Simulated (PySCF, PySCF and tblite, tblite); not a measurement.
# C6H12O2: a path driven as ring inversion, and NMR exchange, part 2 of 3

PySCF and tblite. Atoms count from 0. The steps go on from the part before.

### 12 Shieldings, start: PBE0/pcSseg-1

Job settings and geometry (Å):

```
{"job": {"kind": "nmr", "xc": "PBE0", "basis": "pcSseg-1", "pop": false}, "charge": 0, "multiplicity": 1}
C     -2.414529    -0.090438     0.318710
C     -0.890697    -0.044474     0.390019
C     -0.340091     1.204327    -0.318534
O      0.884592     1.642194     0.229562
C      2.005419     0.910573    -0.199857
C      1.937229    -0.592837     0.111856
O      1.000793    -1.251260    -0.712064
C     -0.308701    -1.344246    -0.198654
H     -2.845472     0.761901     0.837913
H     -2.786187    -1.001042     0.782957
H     -2.747665    -0.070210    -0.716615
H     -0.593631     0.039564     1.441219
H     -1.029317     2.039331    -0.167624
H     -0.235922     1.017108    -1.396024
H      2.134855     1.022510    -1.287218
H      2.859084     1.356940     0.314691
H      2.909963    -1.037897    -0.119199
H      1.716186    -0.754460     1.173099
H     -0.908420    -1.663224    -1.055797
H     -0.352638    -2.133680     0.568522
```

The program printed:

```text
coarse grid: 16128 points
cycle   1  E = -385.6201468509  dE =  1.035e+00  |g| = 7.271e-01  |ddm| = 3.807e+00
cycle   2  E = -385.5281185721  dE =  9.203e-02  |g| = 1.035e+00  |ddm| = 1.558e+00
cycle   3  E = -385.7185543585  dE = -1.904e-01  |g| = 9.660e-02  |ddm| = 1.012e+00
cycle   4  E = -385.7201018266  dE = -1.547e-03  |g| = 3.845e-02  |ddm| = 8.938e-02
cycle   5  E = -385.7204534754  dE = -3.516e-04  |g| = 6.787e-03  |ddm| = 3.691e-02
cycle   6  E = -385.7204629905  dE = -9.515e-06  |g| = 1.537e-03  |ddm| = 6.886e-03
final grid: 154128 points
cycle   7  E = -385.7931222758  dE = -6.314e-05  |g| = 1.474e-02  |ddm| = 3.902e-02
cycle   8  E = -385.7930743130  dE =  4.796e-05  |g| = 2.201e-02  |ddm| = 2.578e-02
cycle   9  E = -385.7931646808  dE = -9.037e-05  |g| = 1.460e-03  |ddm| = 1.599e-02
cycle  10  E = -385.7931651357  dE = -4.548e-07  |g| = 2.761e-04  |ddm| = 1.578e-03
cycle  11  E = -385.7931651517  dE = -1.598e-08  |g| = 6.563e-05  |ddm| = 3.398e-04
cycle  12  E = -385.7931651525  dE = -8.333e-10  |g| = 2.660e-05  |ddm| = 8.661e-05
converged SCF energy = -385.7931651525

GIAO shielding tensors (ppm)
atom      isotropic    diamagn.    paramagn.     s11        s22        s33       span
  0 C      170.891     246.034     -75.144    156.587    168.127    187.958     31.371
  1 C      144.100     251.985    -107.885    131.963    136.027    164.312     32.349
  2 C      109.487     246.387    -136.900     73.619     98.370    156.471     82.852
  3 O      271.482     396.211    -124.729    230.507    288.051    295.888     65.381
  4 C      109.671     243.977    -134.306     87.927     98.007    143.077     55.151
  5 C      112.166     247.171    -135.005     82.539    104.786    149.173     66.634
  6 O      287.273     397.453    -110.180    260.396    285.814    315.609     55.213
  7 C      108.719     243.382    -134.662     76.481     96.041    153.637     77.156
  8 H       30.688      29.328       1.360     25.984     28.262     37.818     11.834
  9 H       30.914      29.029       1.885     26.146     28.658     37.939     11.794
 10 H       31.250      29.996       1.254     27.139     29.403     37.209     10.069
 11 H       29.591      33.964      -4.373     26.279     29.816     32.676      6.397
 12 H       28.002      31.402      -3.401     22.153     29.404     32.448     10.295
 13 H       28.132      31.742      -3.610     24.912     28.023     31.461      6.548
 14 H       27.981      29.209      -1.228     23.026     27.401     33.516     10.490
 15 H       27.880      28.483      -0.603     23.381     26.917     33.341      9.961
 16 H       27.972      28.707      -0.735     22.664     27.277     33.975     11.312
 17 H       28.057      30.919      -2.862     24.715     26.376     33.081      8.365
 18 H       28.405      31.098      -2.693     23.270     29.082     32.863      9.593
 19 H       27.714      30.526      -2.812     22.789     28.267     32.087      9.299
```

Run time: 29 s. Hardware: 1 thread of Arm Neoverse V1, shared host; peak memory 0.88 GiB.

This run: HOMO -7.04 eV, LUMO 1.47 eV; dipole 0.89 D.

### 13 Shieldings, saddle of leg 3: PBE0/pcSseg-1

Job settings and geometry (Å):

```
{"job": {"kind": "nmr", "xc": "PBE0", "basis": "pcSseg-1", "pop": false}, "charge": 0, "multiplicity": 1}
C     -2.467433    -0.196684    -0.005092
C     -1.043869    -0.019375     0.511483
C     -0.401889     1.234004    -0.096106
O      0.867412     1.523741     0.443398
C      1.952111     0.918499    -0.204380
C      2.074497    -0.625391    -0.013106
O      1.085214    -1.216029     0.783754
C     -0.203238    -1.267475     0.215090
H     -3.069269     0.676590     0.233133
H     -2.930122    -1.069236     0.448943
H     -2.467330    -0.330207    -1.085262
H     -1.056250     0.114750     1.597497
H     -1.024062     2.104042     0.137753
H     -0.339379     1.134855    -1.190715
H      1.912554     1.142987    -1.282621
H      2.831935     1.408862     0.217869
H      2.090080    -1.108165    -1.003692
H      3.011938    -0.856042     0.497657
H     -0.136119    -1.429598    -0.871714
H     -0.686782    -2.140130     0.666110
```

The program printed:

```text
coarse grid: 16128 points
cycle   1  E = -385.6144573852  dE =  1.040e+00  |g| = 7.293e-01  |ddm| = 3.805e+00
cycle   2  E = -385.5085171073  dE =  1.059e-01  |g| = 1.067e+00  |ddm| = 1.699e+00
cycle   3  E = -385.7142693937  dE = -2.058e-01  |g| = 1.011e-01  |ddm| = 1.135e+00
cycle   4  E = -385.7159698331  dE = -1.700e-03  |g| = 3.989e-02  |ddm| = 9.424e-02
cycle   5  E = -385.7163495456  dE = -3.797e-04  |g| = 6.882e-03  |ddm| = 3.779e-02
cycle   6  E = -385.7163593033  dE = -9.758e-06  |g| = 1.614e-03  |ddm| = 6.824e-03
final grid: 154128 points
cycle   7  E = -385.7885364549  dE = -4.520e-05  |g| = 1.488e-02  |ddm| = 3.510e-02
cycle   8  E = -385.7884868309  dE =  4.962e-05  |g| = 2.233e-02  |ddm| = 2.608e-02
cycle   9  E = -385.7885788598  dE = -9.203e-05  |g| = 1.533e-03  |ddm| = 1.646e-02
cycle  10  E = -385.7885793883  dE = -5.286e-07  |g| = 2.510e-04  |ddm| = 1.809e-03
cycle  11  E = -385.7885794012  dE = -1.284e-08  |g| = 6.968e-05  |ddm| = 3.225e-04
cycle  12  E = -385.7885794022  dE = -1.012e-09  |g| = 2.337e-05  |ddm| = 8.486e-05
cycle  13  E = -385.7885794023  dE = -1.211e-10  |g| = 4.024e-06  |ddm| = 1.953e-05
converged SCF energy = -385.7885794023

GIAO shielding tensors (ppm)
atom      isotropic    diamagn.    paramagn.     s11        s22        s33       span
  0 C      174.064     247.363     -73.299    163.829    167.347    191.016     27.188
  1 C      144.996     248.815    -103.819    135.658    146.292    153.039     17.381
  2 C      101.808     245.725    -143.917     67.734     89.182    148.508     80.774
  3 O      288.531     395.834    -107.303    256.346    293.136    316.111     59.765
  4 C      112.673     244.996    -132.323     81.113     96.379    160.526     79.413
  5 C      112.667     245.008    -132.341     81.100     96.360    160.541     79.441
  6 O      288.511     395.833    -107.322    256.326    293.151    316.057     59.731
  7 C      101.791     245.726    -143.935     67.727     89.150    148.495     80.767
  8 H       30.863      29.116       1.747     26.228     28.400     37.962     11.734
  9 H       30.864      29.117       1.747     26.228     28.403     37.961     11.733
 10 H       31.479      30.199       1.279     27.229     29.812     37.395     10.166
 11 H       29.673      32.415      -2.742     26.394     28.746     33.879      7.485
 12 H       27.420      30.648      -3.228     22.143     28.684     31.435      9.292
 13 H       28.969      31.820      -2.852     24.808     29.673     32.424      7.616
 14 H       28.331      30.005      -1.674     23.832     28.110     33.051      9.219
 15 H       27.478      28.650      -1.173     22.601     26.458     33.373     10.773
 16 H       28.331      30.009      -1.678     23.832     28.112     33.050      9.218
 17 H       27.477      28.651      -1.174     22.602     26.458     33.371     10.769
 18 H       28.968      31.820      -2.852     24.805     29.676     32.424      7.619
 19 H       27.420      30.648      -3.228     22.144     28.682     31.434      9.290
```

Run time: 30 s. Hardware: 1 thread of Arm Neoverse V1, shared host; peak memory 0.88 GiB.

Key values: HOMO -7.12 eV, LUMO 1.36 eV; dipole 1.99 D.

### 14 Shieldings, end: PBE0/pcSseg-1

Job settings and geometry (Å):

```
{"job": {"kind": "nmr", "xc": "PBE0", "basis": "pcSseg-1", "pop": false}, "charge": 0, "multiplicity": 1}
C     -1.912875    -0.375587    -0.648857
C     -1.110369    -0.066257     0.613888
C     -0.424417     1.304754     0.472054
O      0.309456     1.466569    -0.721021
C      1.626342     0.982852    -0.657472
C      1.717851    -0.527941    -0.406243
O      1.253819    -0.878624     0.878044
C     -0.112692    -1.206033     0.951504
H     -2.671807     0.387686    -0.803707
H     -2.405213    -1.341746    -0.562740
H     -1.261909    -0.383276    -1.519578
H     -1.807949     0.025031     1.453023
H      0.218804     1.488968     1.343175
H     -1.200206     2.075510     0.436405
H      2.078220     1.225161    -1.621955
H      2.178168     1.498377     0.143409
H      1.164034    -1.073909    -1.180089
H      2.770588    -0.825758    -0.444711
H     -0.317056    -2.067026     0.297061
H     -0.248163    -1.525066     1.987709
```

The program printed:

```text
coarse grid: 16128 points
cycle   1  E = -385.6184079422  dE =  1.036e+00  |g| = 7.287e-01  |ddm| = 3.795e+00
cycle   2  E = -385.5191454531  dE =  9.926e-02  |g| = 1.051e+00  |ddm| = 1.569e+00
cycle   3  E = -385.7179961137  dE = -1.989e-01  |g| = 9.396e-02  |ddm| = 1.033e+00
cycle   4  E = -385.7194342334  dE = -1.438e-03  |g| = 3.714e-02  |ddm| = 8.637e-02
cycle   5  E = -385.7197556056  dE = -3.214e-04  |g| = 8.146e-03  |ddm| = 3.591e-02
cycle   6  E = -385.7197695500  dE = -1.394e-05  |g| = 1.279e-03  |ddm| = 8.369e-03
cycle   7  E = -385.7197698993  dE = -3.493e-07  |g| = 3.957e-04  |ddm| = 1.388e-03
final grid: 154128 points
cycle   8  E = -385.7921940484  dE = -5.368e-05  |g| = 1.439e-02  |ddm| = 3.543e-02
cycle   9  E = -385.7921528140  dE =  4.123e-05  |g| = 2.100e-02  |ddm| = 2.316e-02
cycle  10  E = -385.7922342810  dE = -8.147e-05  |g| = 1.593e-03  |ddm| = 1.435e-02
cycle  11  E = -385.7922348183  dE = -5.373e-07  |g| = 2.757e-04  |ddm| = 1.668e-03
cycle  12  E = -385.7922348338  dE = -1.545e-08  |g| = 6.042e-05  |ddm| = 3.250e-04
cycle  13  E = -385.7922348345  dE = -7.007e-10  |g| = 2.008e-05  |ddm| = 8.187e-05
converged SCF energy = -385.7922348345

GIAO shielding tensors (ppm)
atom      isotropic    diamagn.    paramagn.     s11        s22        s33       span
  0 C      165.284     247.606     -82.321    143.076    167.452    185.325     42.249
  1 C      145.323     251.109    -105.786    125.374    151.290    159.304     33.930
  2 C      112.257     244.668    -132.412     80.853     99.845    156.072     75.219
  3 O      292.927     396.271    -103.343    273.807    286.430    318.546     44.739
  4 C      110.165     243.992    -133.827     87.232     96.687    146.577     59.346
  5 C      107.630     246.765    -139.134     78.839     95.404    148.648     69.809
  6 O      276.811     396.289    -119.478    250.663    276.538    303.232     52.569
  7 C      107.139     243.030    -135.891     76.741     97.166    147.510     70.769
  8 H       30.829      29.917       0.911     26.233     27.878     38.375     12.142
  9 H       30.918      30.012       0.905     26.703     28.632     37.417     10.714
 10 H       29.944      30.885      -0.941     25.668     30.620     33.543      7.875
 11 H       29.924      32.822      -2.898     25.938     28.027     35.807      9.869
 12 H       27.793      30.879      -3.086     24.108     27.041     32.230      8.122
 13 H       27.828      30.427      -2.599     22.285     27.221     33.979     11.694
 14 H       27.877      28.640      -0.763     23.562     26.604     33.466      9.904
 15 H       28.051      29.139      -1.089     22.940     27.355     33.858     10.918
 16 H       28.334      30.762      -2.428     25.318     27.032     32.654      7.336
 17 H       27.741      28.812      -1.071     22.781     26.822     33.621     10.840
 18 H       28.493      30.807      -2.314     23.072     30.107     32.301      9.229
 19 H       27.414      29.876      -2.462     22.413     27.486     32.343      9.930
```

Run time: 30 s. Hardware: 1 thread of Arm Neoverse V1, shared host; peak memory 0.88 GiB.

This run: HOMO -7.06 eV, LUMO 1.42 eV; dipole 0.59 D.

### 15 Single-point energy, minimum 1: PBE0/pcSseg-1

Job settings and geometry (Å):

```
{"job": {"kind": "sp", "xc": "PBE0", "basis": "pcSseg-1", "pop": false}, "charge": 0, "multiplicity": 1}
C     -2.375455    -0.153530     0.319842
C     -0.853452    -0.057202     0.404554
C     -0.398106     1.289017    -0.182453
O      0.941513     1.631418     0.077769
C      1.892149     0.722070    -0.425289
C      1.979779    -0.564778     0.404305
O      1.091297    -1.598608     0.038641
C     -0.220571    -1.237055    -0.344992
H     -2.838701     0.678556     0.844291
H     -2.724999    -1.080040     0.768085
H     -2.699479    -0.129258    -0.718550
H     -0.552064    -0.101403     1.455388
H     -0.978504     2.101168     0.262517
H     -0.580603     1.283406    -1.269928
H      1.690489     0.483453    -1.478741
H      2.847518     1.247988    -0.359300
H      2.973161    -1.007755     0.294428
H      1.837507    -0.291469     1.460837
H     -0.248049    -1.028771    -1.427158
H     -0.806659    -2.143924    -0.167803
```

The program printed:

```text
coarse grid: 16128 points
cycle   1  E = -385.6138906103  dE =  1.040e+00  |g| = 7.349e-01  |ddm| = 3.810e+00
cycle   2  E = -385.5207716935  dE =  9.312e-02  |g| = 1.044e+00  |ddm| = 1.535e+00
cycle   3  E = -385.7138920068  dE = -1.931e-01  |g| = 9.820e-02  |ddm| = 9.905e-01
cycle   4  E = -385.7155222162  dE = -1.630e-03  |g| = 3.860e-02  |ddm| = 8.990e-02
cycle   5  E = -385.7158765925  dE = -3.544e-04  |g| = 6.923e-03  |ddm| = 3.686e-02
cycle   6  E = -385.7158863274  dE = -9.735e-06  |g| = 1.724e-03  |ddm| = 7.103e-03
final grid: 154128 points
cycle   7  E = -385.7895677206  dE = -7.967e-05  |g| = 1.533e-02  |ddm| = 4.665e-02
cycle   8  E = -385.7895154064  dE =  5.231e-05  |g| = 2.298e-02  |ddm| = 2.589e-02
cycle   9  E = -385.7896131210  dE = -9.771e-05  |g| = 1.478e-03  |ddm| = 1.617e-02
cycle  10  E = -385.7896135826  dE = -4.616e-07  |g| = 3.380e-04  |ddm| = 1.687e-03
cycle  11  E = -385.7896136071  dE = -2.454e-08  |g| = 7.712e-05  |ddm| = 3.986e-04
cycle  12  E = -385.7896136083  dE = -1.192e-09  |g| = 2.630e-05  |ddm| = 9.667e-05
cycle  13  E = -385.7896136085  dE = -1.522e-10  |g| = 4.655e-06  |ddm| = 2.190e-05
converged SCF energy = -385.7896136085
```

Wall time 15 s (1 thread of Arm Neoverse V1, shared host); peak memory 0.69 GiB.

This run: HOMO -7.03 eV, LUMO 1.43 eV; dipole 1.01 D.

**Single-point energy, saddle of leg 2: PBE0/pcSseg-1**

Job settings and geometry (Å):

```
{"job": {"kind": "sp", "xc": "PBE0", "basis": "pcSseg-1", "pop": false}, "charge": 0, "multiplicity": 1}
C     -2.448242    -0.149226     0.126114
C     -0.963820    -0.031766     0.459480
C     -0.422913     1.306175    -0.060752
O      0.924616     1.556314     0.258323
C      1.843041     0.721417    -0.401108
C      2.123917    -0.610283     0.305542
O      1.028154    -1.476558     0.544610
C     -0.186761    -1.227538    -0.118407
H     -2.997435     0.695660     0.534082
H     -2.861287    -1.063294     0.544599
H     -2.595276    -0.166434    -0.952074
H     -0.828524    -0.055553     1.545613
H     -0.976747     2.130153     0.396232
H     -0.562966     1.353035    -1.153821
H      1.519587     0.546698    -1.437339
H      2.787487     1.274332    -0.427160
H      2.868655    -1.149896    -0.299096
H      2.559145    -0.402756     1.289095
H     -0.045030    -1.109600    -1.202235
H     -0.765599    -2.140882     0.048304
```

The program printed:

```text
coarse grid: 16128 points
cycle   1  E = -385.6143206429  dE =  1.040e+00  |g| = 7.370e-01  |ddm| = 3.807e+00
cycle   2  E = -385.5139933209  dE =  1.003e-01  |g| = 1.061e+00  |ddm| = 1.620e+00
cycle   3  E = -385.7155303258  dE = -2.015e-01  |g| = 9.946e-02  |ddm| = 1.064e+00
cycle   4  E = -385.7171835342  dE = -1.653e-03  |g| = 3.978e-02  |ddm| = 9.341e-02
cycle   5  E = -385.7175604899  dE = -3.770e-04  |g| = 6.936e-03  |ddm| = 3.807e-02
cycle   6  E = -385.7175701628  dE = -9.673e-06  |g| = 1.829e-03  |ddm| = 7.011e-03
final grid: 154128 points
cycle   7  E = -385.7905940091  dE = -6.788e-05  |g| = 1.530e-02  |ddm| = 3.996e-02
cycle   8  E = -385.7905416811  dE =  5.233e-05  |g| = 2.299e-02  |ddm| = 2.591e-02
cycle   9  E = -385.7906386581  dE = -9.698e-05  |g| = 1.503e-03  |ddm| = 1.646e-02
cycle  10  E = -385.7906391521  dE = -4.940e-07  |g| = 3.164e-04  |ddm| = 1.789e-03
cycle  11  E = -385.7906391735  dE = -2.135e-08  |g| = 7.554e-05  |ddm| = 3.807e-04
cycle  12  E = -385.7906391746  dE = -1.156e-09  |g| = 2.543e-05  |ddm| = 9.637e-05
cycle  13  E = -385.7906391748  dE = -1.447e-10  |g| = 4.355e-06  |ddm| = 2.098e-05
converged SCF energy = -385.7906391748
```

It took 15 s on 1 thread of Arm Neoverse V1, shared host; peak memory 0.66 GiB.

Key values: HOMO -7.14 eV, LUMO 1.44 eV; dipole 1.56 D.

### 16 Single-point energy, minimum 2: PBE0/pcSseg-1

Job settings and geometry (Å):

```
{"job": {"kind": "sp", "xc": "PBE0", "basis": "pcSseg-1", "pop": false}, "charge": 0, "multiplicity": 1}
C     -2.457014    -0.155028     0.032031
C     -1.006373    -0.022899     0.484882
C     -0.425742     1.308956    -0.009827
O      0.918920     1.532819     0.341600
C      1.844416     0.762677    -0.381600
C      2.144030    -0.623686     0.221163
O      1.037865    -1.343941     0.712888
C     -0.174561    -1.224174     0.004919
H     -3.041497     0.693437     0.378713
H     -2.898848    -1.064229     0.431314
H     -2.515722    -0.191807    -1.054150
H     -0.959666    -0.026925     1.578536
H     -0.977821     2.137166     0.442290
H     -0.538954     1.369826    -1.105284
H      1.502685     0.654103    -1.421828
H      2.779509     1.331406    -0.388972
H      2.665471    -1.213308    -0.551237
H      2.804283    -0.516279     1.085328
H     -0.006659    -1.179264    -1.079581
H     -0.723678    -2.144658     0.227819
```

The program printed:

```text
coarse grid: 16128 points
cycle   1  E = -385.6159240476  dE =  1.041e+00  |g| = 7.344e-01  |ddm| = 3.807e+00
cycle   2  E = -385.5126189217  dE =  1.033e-01  |g| = 1.066e+00  |ddm| = 1.663e+00
cycle   3  E = -385.7168314135  dE = -2.042e-01  |g| = 9.991e-02  |ddm| = 1.102e+00
cycle   4  E = -385.7184920806  dE = -1.661e-03  |g| = 3.991e-02  |ddm| = 9.359e-02
cycle   5  E = -385.7188718120  dE = -3.797e-04  |g| = 6.924e-03  |ddm| = 3.801e-02
cycle   6  E = -385.7188815261  dE = -9.714e-06  |g| = 1.776e-03  |ddm| = 6.988e-03
final grid: 154128 points
cycle   7  E = -385.7912738693  dE = -6.329e-05  |g| = 1.514e-02  |ddm| = 3.891e-02
cycle   8  E = -385.7912227974  dE =  5.107e-05  |g| = 2.271e-02  |ddm| = 2.600e-02
cycle   9  E = -385.7913176493  dE = -9.485e-05  |g| = 1.524e-03  |ddm| = 1.644e-02
cycle  10  E = -385.7913181635  dE = -5.142e-07  |g| = 2.955e-04  |ddm| = 1.833e-03
cycle  11  E = -385.7913181819  dE = -1.840e-08  |g| = 7.543e-05  |ddm| = 3.669e-04
cycle  12  E = -385.7913181831  dE = -1.167e-09  |g| = 2.484e-05  |ddm| = 9.517e-05
cycle  13  E = -385.7913181832  dE = -1.388e-10  |g| = 4.295e-06  |ddm| = 2.067e-05
converged SCF energy = -385.7913181832
```

Wall time 15 s (1 thread of Arm Neoverse V1, shared host); peak memory 0.69 GiB.

In short: HOMO -7.12 eV, LUMO 1.43 eV; dipole 1.83 D.

**Single-point energy, minimum 3: PBE0/pcSseg-1**

Job settings and geometry (Å):

```
{"job": {"kind": "sp", "xc": "PBE0", "basis": "pcSseg-1", "pop": false}, "charge": 0, "multiplicity": 1}
C     -2.455203    -0.215961     0.047959
C     -1.008572    -0.008481     0.484707
C     -0.368014     1.155400    -0.290239
O      0.796493     1.634047     0.342279
C      2.011362     0.995745     0.023637
C      1.942751    -0.523508    -0.225253
O      1.136966    -1.234669     0.679115
C     -0.219911    -1.313713     0.312501
H     -3.039044     0.683206     0.226707
H     -2.905387    -1.035516     0.602334
H     -2.502356    -0.452051    -1.013423
H     -0.978741     0.266852     1.543673
H     -1.059813     2.003852    -0.287199
H     -0.174918     0.874783    -1.334380
H      2.454942     1.456737    -0.874573
H      2.659205     1.201256     0.879426
H      1.606828    -0.720555    -1.254364
H      2.955541    -0.923924    -0.115829
H     -0.303819    -1.653671    -0.733368
H     -0.643833    -2.083899     0.962248
```

The program printed:

```text
coarse grid: 16128 points
cycle   1  E = -385.6160285526  dE =  1.041e+00  |g| = 7.344e-01  |ddm| = 3.806e+00
cycle   2  E = -385.5128612128  dE =  1.032e-01  |g| = 1.065e+00  |ddm| = 1.660e+00
cycle   3  E = -385.7169312288  dE = -2.041e-01  |g| = 9.985e-02  |ddm| = 1.100e+00
cycle   4  E = -385.7185901171  dE = -1.659e-03  |g| = 3.990e-02  |ddm| = 9.352e-02
cycle   5  E = -385.7189696358  dE = -3.795e-04  |g| = 6.916e-03  |ddm| = 3.799e-02
cycle   6  E = -385.7189793255  dE = -9.690e-06  |g| = 1.773e-03  |ddm| = 6.974e-03
final grid: 154128 points
cycle   7  E = -385.7912599551  dE = -6.151e-05  |g| = 1.484e-02  |ddm| = 4.049e-02
cycle   8  E = -385.7912105519  dE =  4.940e-05  |g| = 2.231e-02  |ddm| = 2.557e-02
cycle   9  E = -385.7913019978  dE = -9.145e-05  |g| = 1.482e-03  |ddm| = 1.609e-02
cycle  10  E = -385.7913024864  dE = -4.886e-07  |g| = 2.757e-04  |ddm| = 1.764e-03
cycle  11  E = -385.7913025023  dE = -1.595e-08  |g| = 7.281e-05  |ddm| = 3.481e-04
cycle  12  E = -385.7913025034  dE = -1.090e-09  |g| = 2.427e-05  |ddm| = 9.338e-05
cycle  13  E = -385.7913025035  dE = -1.329e-10  |g| = 4.283e-06  |ddm| = 2.037e-05
converged SCF energy = -385.7913025035
```

Wall time 15 s (1 thread of Arm Neoverse V1, shared host); peak memory 0.67 GiB.

In short: HOMO -7.12 eV, LUMO 1.43 eV; dipole 1.82 D.

(Continued in part 3 of 3.)
